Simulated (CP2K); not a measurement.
# C2H2FIn (SMILES C#[C][InH][F]): GFN2-xTB

What is the energy change on altering one bond length of C2H2FIn at GFN2-xTB? 

Program for the calculation: CP2K 2026.2.

4 further runs of the same task are left out: 4 set aside as unsound or not needed.

### Step 1. Starting point

C2H2FIn: 6 atoms, total charge 0, spin state singlet. As SMILES, `C#[C][InH][F]`. Geometry: a GFN2-xTB relaxation, a rough one for these elements and not checked as a minimum.

Bond lengths: C1–C2 1.203 Å, C2–In3 2.128 Å, In3–F4 1.950 Å, C1–H5 1.056 Å, In3–H6 1.694 Å. Angles: C1–C2–In3 177.6°, C2–In3–F4 115.4°, C2–C1–H5 179.5°, C2–In3–H6 131.2°, F4–In3–H6 113.4°.

### Step 2. Energy and gradient at GFN2-xTB

The input, molecule.xyz:

```xyz
6

C      1.992050    -0.207410     0.224440
C      0.805480    -0.025250     0.147800
In    -1.296030     0.239150    -0.053610
F     -2.169730    -0.946510    -1.331830
H      3.032980    -0.367470     0.300930
H     -2.364750     1.307500     0.712270
```

The input, job.py:

```python
import numpy as np
from ase.io import read
from ase.calculators.cp2k import CP2K

atoms = read("molecule.xyz")
atoms.set_cell([21.4, 18.3, 18.0])
atoms.center()
inp = """
&FORCE_EVAL
 METHOD QS
 &DFT
  &QS
   METHOD XTB
   EPS_DEFAULT 1.0E-10
   &XTB
    GFN_TYPE TBLITE
    &TBLITE
     METHOD GFN2
    &END TBLITE
    CHECK_ATOMIC_CHARGES F
   &END XTB
  &END QS
  &POISSON
   PERIODIC NONE
   POISSON_SOLVER ANALYTIC
  &END POISSON
  ! SCF settings
  &SCF
   SCF_GUESS ATOMIC
   EPS_SCF 1.0E-06
   MAX_SCF 150
   ADDED_MOS 8
   &DIAGONALIZATION
    ALGORITHM STANDARD
   &END DIAGONALIZATION
   &MIXING
    METHOD DIRECT_P_MIXING
    ALPHA 0.4
   &END MIXING
   &SMEAR ON
    METHOD FERMI_DIRAC
    ELECTRONIC_TEMPERATURE [K] 300
   &END SMEAR
  &END SCF
  &PRINT
   &MOMENTS
    PERIODIC F
    REFERENCE COM
    MAX_MOMENT 1
   &END MOMENTS
   &MO ON
    ENERGIES T
    OCCUPATION_NUMBERS T
    NDIGITS 6
    &EACH
     QS_SCF 0
    &END EACH
    ADD_LAST NUMERIC
   &END MO
   &HIRSHFELD OFF
   &END HIRSHFELD
  &END PRINT
 &END DFT
 ! structure
 &SUBSYS
 &END SUBSYS
&END FORCE_EVAL
"""
calculator = CP2K(command="cp2k.psmp -s", label="qs", inp=inp, basis_set=None, basis_set_file=None, potential_file=None, pseudo_potential=None, xc=None, cutoff=None, max_scf=None, charge=None, uks=False,
            force_eval_method=None, print_level="LOW", poisson_solver=None, stress_tensor=False)
atoms.calc = calculator
e = atoms.get_potential_energy()
f = atoms.get_forces()
print(f"energy = {e:.6f} eV")
print("forces (eV/angstrom):")
for s, v in zip(atoms.get_chemical_symbols(), f):
    print(f"{s:2s} {v[0]:10.5f} {v[1]:10.5f} {v[2]:10.5f}")
```

On the command line:

```sh
$ OMP_NUM_THREADS=1 python job.py
```

The program printed:

```text
energy = -304.185357 eV
forces (eV/angstrom):
C     0.01216   -0.02076   -0.00005
C    -0.02187    0.01352   -0.00039
In    0.00488    0.00274    0.00774
F    -0.00500   -0.00516   -0.00718
H     0.01032    0.00837    0.00060
H    -0.00049    0.00130   -0.00072
```

qs.out:

```text
CP2K| version string:                                       CP2K version 2026.2
 CP2K| Input file name                                                    qs.inp

 GLOBAL| Basis set file name                                           BASIS_SET
 GLOBAL| Potential file name                                           POTENTIAL
 GLOBAL| Coordinate file name                                      __STD_INPUT__
 GLOBAL| Method name                                                        CP2K
 GLOBAL| Project name                                                         qs
 GLOBAL| Run type                                                   ENERGY_FORCE
 GLOBAL| FFT library                                                       FFTW3
 GLOBAL| Diagonalization library                                       ScaLAPACK
 GLOBAL| Global print level                                                  LOW
 GLOBAL| Total number of message passing processes                             1
 GLOBAL| Number of threads for this process                                    1
 GLOBAL| CPU model name                                                  UNKNOWN

 GENERATE|  Preliminary Number of Bonds generated:                             0
 GENERATE|  Achieved consistency in connectivity generation.

 *** WARNING in qs_kind_types.F:2330 :: Information provided in the input ***
 *** file regarding BASIS for KIND <C> will be ignored!                   ***

 *** WARNING in qs_kind_types.F:2330 :: Information provided in the input ***
 *** file regarding BASIS for KIND <In> will be ignored!                  ***

 *** WARNING in qs_kind_types.F:2330 :: Information provided in the input ***
 *** file regarding BASIS for KIND <F> will be ignored!                   ***

 *** WARNING in qs_kind_types.F:2330 :: Information provided in the input ***
 *** file regarding BASIS for KIND <H> will be ignored!                   ***

                  #####   #####        #     #   #     #       #
                 #     # #     #      #    ##### #     #   # #####  ####
                 #     # #           #       #   ###   #       #   #    #
                 #     #  #####     #        #   #  #  #   #   #   ######
                 #   # #       #   #         #   #   # #   #   #   #
                 #    #  #     #  #          #   #  #  # # #   #    #   #
                  #### #  #####  #           #   ###   ##  #   #     ###

                                   GFN2-xTB
                                 Version 0.0

 TOTAL NUMBERS AND MAXIMUM NUMBERS

  Total number of            - Atomic kinds:                                   4
                             - Atoms:                                          6
                             - Shell sets:                                    11
                             - Shells:                                        11
                             - Primitive Cartesian functions:                 41
                             - Cartesian basis functions:                     24
                             - Spherical basis functions:                     23

  Maximum angular momentum of the orbital basis functions:                     2

 SCF PARAMETERS         Density guess:                                    ATOMIC
                        --------------------------------------------------------
                        max_scf:                                             150
                        max_scf_history:                                       0
                        max_diis:                                              4
                        --------------------------------------------------------
                        eps_scf:                                        1.00E-06
                        eps_scf_history:                                0.00E+00
                        eps_diis:                                       1.00E-01
                        eps_eigval:                                     1.00E-05
                        --------------------------------------------------------
                        level_shift [a.u.]:                             0.000000
                        added MOs                                        13    0
                        --------------------------------------------------------
                        Mixing method:                           DIRECT_P_MIXING
                        --------------------------------------------------------
                        Smear method:                                FERMI_DIRAC
                        Electronic temperature [K]:                        300.0
                        Electronic temperature [a.u.]:                  9.50E-04
                        Accuracy threshold:                             1.00E-10
                        --------------------------------------------------------
                        No outer SCF

 Extrapolation method: initial_guess

 Number of electrons:                                                         20
 Number of occupied orbitals:                                                 10
 Number of molecular orbitals:                                                23

 Number of orbital functions:                                                 23
 Number of independent orbital functions:                                     23

 SCF WAVEFUNCTION OPTIMIZATION

  Step     Update method      Time    Convergence         Total energy    Change
  ------------------------------------------------------------------------------
     1 TBLite/Diag 0.40E+00    0.0     1.22396162       -10.7021338346 -1.07E+01
     2 TBLite/Diag 0.40E+00    0.0     0.72557836       -11.1107132874 -4.09E-01
     3 TBLite/Diag 0.40E+00    0.0     0.25921121       -11.1350015127 -2.43E-02
     4 TBLite/Diag 0.40E+00    0.0     0.20981710       -11.1713247027 -3.63E-02
     5 TBLite/Diag 0.40E+00    0.0     0.05907597       -11.1785948500 -7.27E-03
     6 TBLite/Diag 0.40E+00    0.0     0.00534445       -11.1785255817  6.93E-05
     7 TBLite/Diag 0.40E+00    0.0     0.00598988       -11.1786059941 -8.04E-05
     8 TBLite/Diag 0.40E+00    0.0     0.00155460       -11.1786064630 -4.69E-07
     9 TBLite/Diag 0.40E+00    0.0     0.00060931       -11.1786066467 -1.84E-07
    10 TBLite/Diag 0.40E+00    0.0     0.00014465       -11.1786066777 -3.10E-08
    11 TBLite/Diag 0.40E+00    0.0     0.00008920       -11.1786066810 -3.30E-09
    12 TBLite/Diag 0.40E+00    0.0     0.00001291       -11.1786066811 -4.12E-11
    13 TBLite/Diag 0.40E+00    0.0     0.00000703       -11.1786066811 -3.40E-11
    14 TBLite/Diag 0.40E+00    0.0     0.00000051       -11.1786066811 -8.53E-14

  *** SCF run converged in    14 steps ***

  Core Hamiltonian energy:                                    -11.36470829379620
  Repulsive potential energy:                                   0.14423353584907
  Electrostatic energy:                                         0.04438851075187
  Self-consistent dispersion energy:                           -0.00252020078698
  Non-self consistent dispersion energy:                       -0.00000023312502
  Correction for halogen bonding:                               0.00000000000000
  Electronic entropic energy:                                  -0.00000000000000
  Fermi energy:                                                -0.32351741912597

  Total energy:                                               -11.17860668110726
  Total energy (extrapolated to T->0):                        -11.17860668110726

 TB_DIPOLE| Dipole type                                             non-periodic
 TB_DIPOLE| Ref. Point [Bohr]      17.74740887      17.04010243      17.28597576
 TB_DIPOLE| Moment [a.u.]           0.81781996       0.74147437       0.85715389
 TB_DIPOLE| Moment [Debye]          2.07869080       1.88463967       2.17866767
 TB_DIPOLE| Derivative [a.u.]       0.00000000       0.00000000       0.00000000

 MO| EIGENVALUES AND OCCUPATION NUMBERS
 MO|
 MO|  Index      Eigenvalue [a.u.]        Eigenvalue [eV]             Occupation
 MO|      1              -0.757722             -20.618670               2.000000
 MO|      2              -0.630506             -17.156931               2.000000
 MO|      3              -0.577490             -15.714290               2.000000
 MO|      4              -0.534134             -14.534529               2.000000
 MO|      5              -0.458548             -12.477726               2.000000
 MO|      6              -0.456614             -12.425094               2.000000
 MO|      7              -0.454727             -12.373742               2.000000
 MO|      8              -0.449093             -12.220435               2.000000
 MO|      9              -0.447244             -12.170118               2.000000
 MO|     10              -0.440157             -11.977285               2.000000
 MO|     11              -0.290591              -7.907394               0.000000
 MO|     12              -0.220585              -6.002418               0.000000
 MO|     13              -0.203296              -5.531975               0.000000
 MO|     14              -0.145569              -3.961147               0.000000
 MO|     15              -0.069165              -1.882088               0.000000
 MO|     16              -0.040537              -1.103072               0.000000
 MO|     17              -0.002236              -0.060849               0.000000
 MO|     18               0.004441               0.120849               0.000000
 MO|     19               0.117549               3.198670               0.000000
 MO|     20               0.185990               5.061039               0.000000
 MO|     21               0.541448              14.733559               0.000000
 MO|     22               0.649399              17.671037               0.000000
 MO|     23               1.228588              33.431582               0.000000
 MO| Sum:                                                              20.000000
 MO| E(Fermi):           -0.323517 a.u.         -8.803357 eV
 MO| Band gap:            0.149566 a.u.          4.069891 eV

 ENERGY| Total FORCE_EVAL ( QS ) energy [hartree]            -11.178606681107260

 -------------------------------------------------------------------------------
 -                                                                             -
 -                                T I M I N G                                  -
 -                                                                             -
 -------------------------------------------------------------------------------
 SUBROUTINE                       CALLS  ASD         SELF TIME        TOTAL TIME
                                MAXIMUM       AVERAGE  MAXIMUM  AVERAGE  MAXIMUM
 CP2K                                 1  1.0    0.055    0.055    0.103    0.103
 qs_forces                            1  2.0    0.000    0.000    0.034    0.034
 qs_energies                          1  3.0    0.000    0.000    0.031    0.031
 scf_env_do_scf                       1  4.0    0.000    0.000    0.027    0.027
 scf_env_do_scf_inner_loop           14  5.0    0.003    0.003    0.027    0.027
 qs_scf_new_mos                      14  6.0    0.000    0.000    0.019    0.019
 cp_dbcsr_plus_fm_fm_t               16  7.9    0.000    0.000    0.012    0.012
 calculate_dm_sparse                 15  7.0    0.000    0.000    0.011    0.011
 dbcsr_multiply_generic              16  8.9    0.001    0.001    0.009    0.009
 read_input                           1  2.0    0.005    0.005    0.008    0.008
 make_m2s                            32  9.9    0.000    0.000    0.005    0.005
 qs_init_subsys                       1  2.0    0.001    0.001    0.005    0.005
 rebuild_ks_matrix                   15  6.8    0.000    0.000    0.004    0.004
 build_tblite_ks_matrix              15  7.8    0.004    0.004    0.004    0.004
 copy_dbcsr_to_fm                    29  7.4    0.000    0.000    0.004    0.004
 -------------------------------------------------------------------------------

 -------------------------------------------------------------------------------
```

It took 1.2 s on 1 thread of Arm Neoverse N1, shared host; peak memory 0.14 GiB.

(Continued in part 2 of 2.)
